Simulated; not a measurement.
# P: a trial structure relaxed, part 4 of 4

The task: take a trial cell of P to zero force and stress.

DFT PBE, scalar-relativistic, plane waves, PAW.

**5. Changed: pseudopotentials.kind nc, ecutwfc left out**

input.yaml

```yaml
crystal:
  lattice:
    - [-1.6180491813, 1.8619266063, 3.3449111113]
    - [1.6180491813, -1.8619266063, 3.3449111113]
    - [1.6180491813, 1.8619266063, -3.3449111113]
  atoms:
    - { symbol: P, position: [0.1089035596, 0.3589035596, 0.75] }
    - { symbol: P, position: [0.8910964404, 0.6410964404, 0.25] }
kpoints:
  mp_grid: { grid: [22, 22, 22] }
hamiltonian:
  xc: pbe
  pseudopotentials: { kind: nc }
scf:
  occupations: { method: gaussian, width: 0.1 }
output:
  forces: true
  eigenvalues: true
  stress: true
```

The run is started by

```console
$ dft run input.yaml --threads 1 --pin off --max-ram 2560MiB --backend cpu --events-out ev --progress --plain --runs-dir out
```

The program printed, cut to the lines that bear on the results:

```text
Warning: RAYON_NUM_THREADS=1 ignored (pool sized by the plan → 1); use --threads N
[...]
Pseudopotentials: kind: nc
Pseudopotential: P, nc, valence charge 5, recommended cutoff 598.650497 eV (normal), P.nc.paw
Functional definition: PBE
[...]
Crystal: 2 atoms, lattice volume = 40.309 Å³
Basis set: ecut = 598.650497 eV, 1341 PW (Γ), exchange–correlation on 72×72×72 points (8 copies of the dense FFT grid, shifted against one another)
[...]
--- Forces (eV/Å), atoms counted from 1 ---
  atom   1  P      0.00000000     0.00000000     0.00533496
  atom   2  P      0.00000000    -0.00000000    -0.00533496
[...]
--- Stress (GPa, compression-positive) ---
        0.144234       0.000000       0.000000
        0.000000       0.049962      -0.000000
        0.000000      -0.000000       0.087995
  P = ⅓ Tr σ = 0.0941 GPa (0.941 kbar)
--- Band table (eV; the first three rows and the last of 1530) ---
  k-point 0: bands = ["-8.2059", "2.5300", "2.5448", "4.4786", "5.2902", "6.1146", "8.8792", "9.2834", "12.2591"]
[...]
```

Wall time 65 s (1 thread of Arm Neoverse V1, shared host); peak memory 0.88 GiB.

| run | ending | energy change | pressure (GPa) | gap (eV) | force (eV/Å) | cycles | time |
| --- | --- | --- | --- | --- | --- | --- | --- |
| step 4 | converged | - | 0.0 | 0.00 | 0.00 | - | 9.1 min |
| variant | converged | not comparable | 0.1 | 0.00 | 0.01 | 7 | 65 s |

After a change of potentials the difference of the totals has no physical meaning; pressure, gap, moments and forces, where computed, barely move.

**6. Relaxation repeated from the relaxed cell**

input.yaml

```yaml
crystal:
  lattice:
    - [-1.6180491813, 1.8619266063, 3.3449111113]
    - [1.6180491813, -1.8619266063, 3.3449111113]
    - [1.6180491813, 1.8619266063, -3.3449111113]
  atoms:
    - { symbol: P, position: [0.1089035596, 0.3589035596, 0.75] }
    - { symbol: P, position: [0.8910964404, 0.6410964404, 0.25] }
basis:
  ecutwfc: 420
kpoints:
  mp_grid: { grid: [22, 22, 22] }
hamiltonian:
  xc: pbe
scf:
  occupations: { method: gaussian, width: 0.1 }
output:
  forces: true
  stress: true
  eigenvalues: true
  write_density: true
  write_potential: true
  elf: true
  volumetric_format: npy
relax:
  adjacent_minimum: "off"
  f_tol: 0.01
  max_steps: 80
  cell: { stress_tol: 0.05 }
```

The run is started by

```console
$ dft run input.yaml --threads 1 --pin off --max-ram 2560MiB --backend cpu --events-out ev --progress --plain --runs-dir out
```

The program printed, cut to the lines that bear on the results:

```text
Warning: RAYON_NUM_THREADS=1 ignored (pool sized by the plan → 1); use --threads N
[...]
[... 3 set-up lines as earlier in the session ...]
[...]
Crystal: 2 atoms, lattice volume = 40.309 Å³
Basis set: ecut = 420 eV, 793 PW (Γ), exchange–correlation on 60×60×60 points (8 copies of the dense FFT grid, shifted against one another)
[...]
--- Relaxed structure (1 steps of the walk, 1 accepted, 1 SCFs on fresh bases) ---
  F+E_penalty+E_count = -1510.69822609 eV   max|allowed force component| = 4.503e-4 eV/Å   (the final SCF, on the basis selected at the relaxed cell)
  cell:  # Å, volume = 40.3087 Å³
    - [-1.6180491813, 1.8619266063, 3.3449111113]
    - [1.6180491813, -1.8619266063, 3.3449111113]
    - [1.6180491813, 1.8619266063, -3.3449111113]
  atoms:
    - { symbol: P, position: [0.10890355959999998, 0.3589035596, 0.75] }
    - { symbol: P, position: [0.8910964404, 0.6410964404, 0.24999999999999997] }
```

Wall time 94 s (1 thread of Arm Neoverse V1, shared host); peak memory 0.91 GiB.

Step by step:

```csv
step,E - E(step 1) (eV/cell),largest force component (eV/Å),pressure (GPa),volume (Å³)
1,0.0000,0.0004,0.02,40.31
2,0.0000,0.0004,0.02,40.31
```

Step 1 is the start. Step 2 repeats the geometry before it on a plane-wave basis chosen anew for that cell, so its energy need not be comparable with the rows above.

Lengths and angles in the start's conventional setting:

|  | before | after | change |
| --- | --- | --- | --- |
| a (Å) | 3.236 | 3.236 | 0.0 % |
| b (Å) | 3.724 | 3.724 | 0.0 % |
| c (Å) | 6.690 | 6.690 | 0.0 % |
| volume (Å³/atom) | 20.15 | 20.15 | 0.0 % |
| shortest distance (Å) | 2.177 | 2.177 | 0.0 % |
| space group (0.01 Å) | Imma | Imma | same |

Forces and stress were held to the start's 8 operations: a distortion of lower symmetry was not tested.

The maps below are laid out on this run's own conventional cell (a, b, c = 3.236, 3.724, 6.690 Å).

Density in a lattice plane of the grid's cell (edges 3.24 and 6.69 Å, at 0.250 of the third edge), which holds P.

Values in e/Å³, 12 rows by 6 columns:
```
0.11 0.26 0.61 0.40 0.61 0.26
0.26 0.47 0.70 0.12 0.70 0.47
0.59 0.75 0.75 0.59 0.75 0.75
0.12 0.70 0.47 0.26 0.47 0.70
0.40 0.61 0.26 0.11 0.26 0.61
0.46 0.29 0.10 0.05 0.10 0.29
0.12 0.09 0.04 0.02 0.04 0.09
0.06 0.05 0.03 0.03 0.03 0.05
0.04 0.04 0.04 0.04 0.04 0.04
0.03 0.03 0.05 0.06 0.05 0.03
0.02 0.04 0.09 0.12 0.09 0.04
0.05 0.10 0.29 0.46 0.29 0.10
```
Columns run along the first of these edges and rows up along the second, over one cell in 6 and 12 even steps from the bottom left corner. Atoms in the plane (fractional): P at (0.50, 0.86), P at (0.00, 0.64).

ELF in the same plane.

Ten even steps from ' ' (0.02) to '@' (0.85):
```
  ::++%%@@%%%%%%@@%%++::
..--##@@**::  ::**@@##--
::==##@@**      **@@##==
==**%%@@%%--  --%%@@%%**
++##@@@@@@##++##@@@@@@##
  --%%@@%%**==**%%@@%%--
    **@@##==::==##@@**  
  ::**@@##--..--##@@**::
%%%%@@%%++::  ::++%%@@%%
@@%%##++--..  ..--++##%%
====--..          ..--==
....                  ..
                        
                        
                        
                        
                        
          ......        
      ..--======--..    
  ..--++##%%@@%%##++--..
```
Columns run along the first of these edges and rows up along the second, over one cell in 12 and 20 even steps from the bottom left corner. Atoms in the plane (fractional): P at (0.50, 0.86), P at (0.00, 0.64).

Both are smooth fields of the valence electrons: close to the nuclei they are not physical.

Outside the cores ELF peaks at 0.90 in the shell around P, 0.8 Å from P; 0.85 on the P–P line, 1.0 Å from P.

**7. Changing settings: dr2_threshold 1.0e-08, accuracy low, ecutwfc left out**

Edit input.yaml of step 6 so:

```diff
@@ -8,4 +8,2 @@
     - { symbol: P, position: [0.8910964404, 0.6410964404, 0.25] }
-basis:
-  ecutwfc: 420
 kpoints:
@@ -16,10 +14,7 @@
   occupations: { method: gaussian, width: 0.1 }
+  convergence: { dr2_threshold: 1.0e-08 }
 output:
   forces: true
+  eigenvalues: true
   stress: true
-  eigenvalues: true
-  write_density: true
-  write_potential: true
-  elf: true
-  volumetric_format: npy
 relax:
@@ -29 +24,2 @@
   cell: { stress_tol: 0.05 }
+accuracy: low
```

The run is started by

```console
$ dft run input.yaml --threads 1 --pin off --max-ram 2560MiB --backend cpu --events-out ev --progress --plain --runs-dir out
```

The program printed, cut to the lines that bear on the results:

```text
Warning: relax.cell: scf.convergence.dr2_threshold = 1e-8 eV is looser than the 2e-10 eV advised for a relaxation that steers and ends on the stress (1e-10 eV for each atom of the cell: 2). What an SCF threshold leaves in a stress goes as its square root, and in the free energy as the [...]
Warning: RAYON_NUM_THREADS=1 ignored (pool sized by the plan → 1); use --threads N
[...]
[... 3 set-up lines as earlier in the session ...]
[...]
Crystal: 2 atoms, lattice volume = 40.309 Å³
[...]
  k-point 0: bands = ["-8.1912", "2.5424", "2.5724", "4.4871", "5.3030", "6.1282", "8.8913", "9.3000", "12.2708"]
[...]
--- Relaxed structure (1 steps of the walk, 1 accepted, 1 SCFs on fresh bases) ---
  F+E_penalty+E_count = -1510.69822609 eV   max|allowed force component| = 4.483e-4 eV/Å   (the final SCF, on the basis selected at the relaxed cell)
  cell:  # Å, volume = 40.3087 Å³
    - [-1.6180491813, 1.8619266063, 3.3449111113]
    - [1.6180491813, -1.8619266063, 3.3449111113]
    - [1.6180491813, 1.8619266063, -3.3449111113]
  atoms:
    - { symbol: P, position: [0.10890355959999998, 0.3589035596, 0.75] }
    - { symbol: P, position: [0.8910964404, 0.6410964404, 0.24999999999999997] }
```

Wall time 90 s (1 thread of Arm Neoverse V1, shared host); peak memory 0.9 GiB.

| run | ending | energy change | pressure (GPa) | gap (eV) | force (eV/Å) | cycles | time |
| --- | --- | --- | --- | --- | --- | --- | --- |
| step 6 | converged | 0 | 0.0 | 0.00 | 0.00 | - | 94 s |
| variant | converged | 0.0 meV/atom | 0.0 | 0.00 | 0.00 | - | 90 s |

With the changed convergence setting the energy agrees within 0.5 meV/atom.

**8. What came out**

What follows sums up all 4 parts. Changes of volume or cell count from the first structure of part 1.

| quantity | value |
| --- | --- |
| symmetry at the end (tolerance 0.05 Å) | space group Imma (No. 74) |
| conventional cell | a = 3.236 Å, b = 3.724 Å, c = 6.690 Å, α = 90.00°, β = 90.00°, γ = 90.00° |
| volume | 20.15 Å³/atom |
| energy over the standard state, black P | +0.33 eV/atom |
| gap on the mesh | none (metal) |

**Reading.** The symmetry goes from space group Cmce (No. 64) to space group Imma (No. 74), and the volume per atom grows by 37.4 % from the first guess. It lies above the element's standard state, so it is metastable at best. No finished test with a distortion of lower symmetry is shown, so the end may be a saddle point.

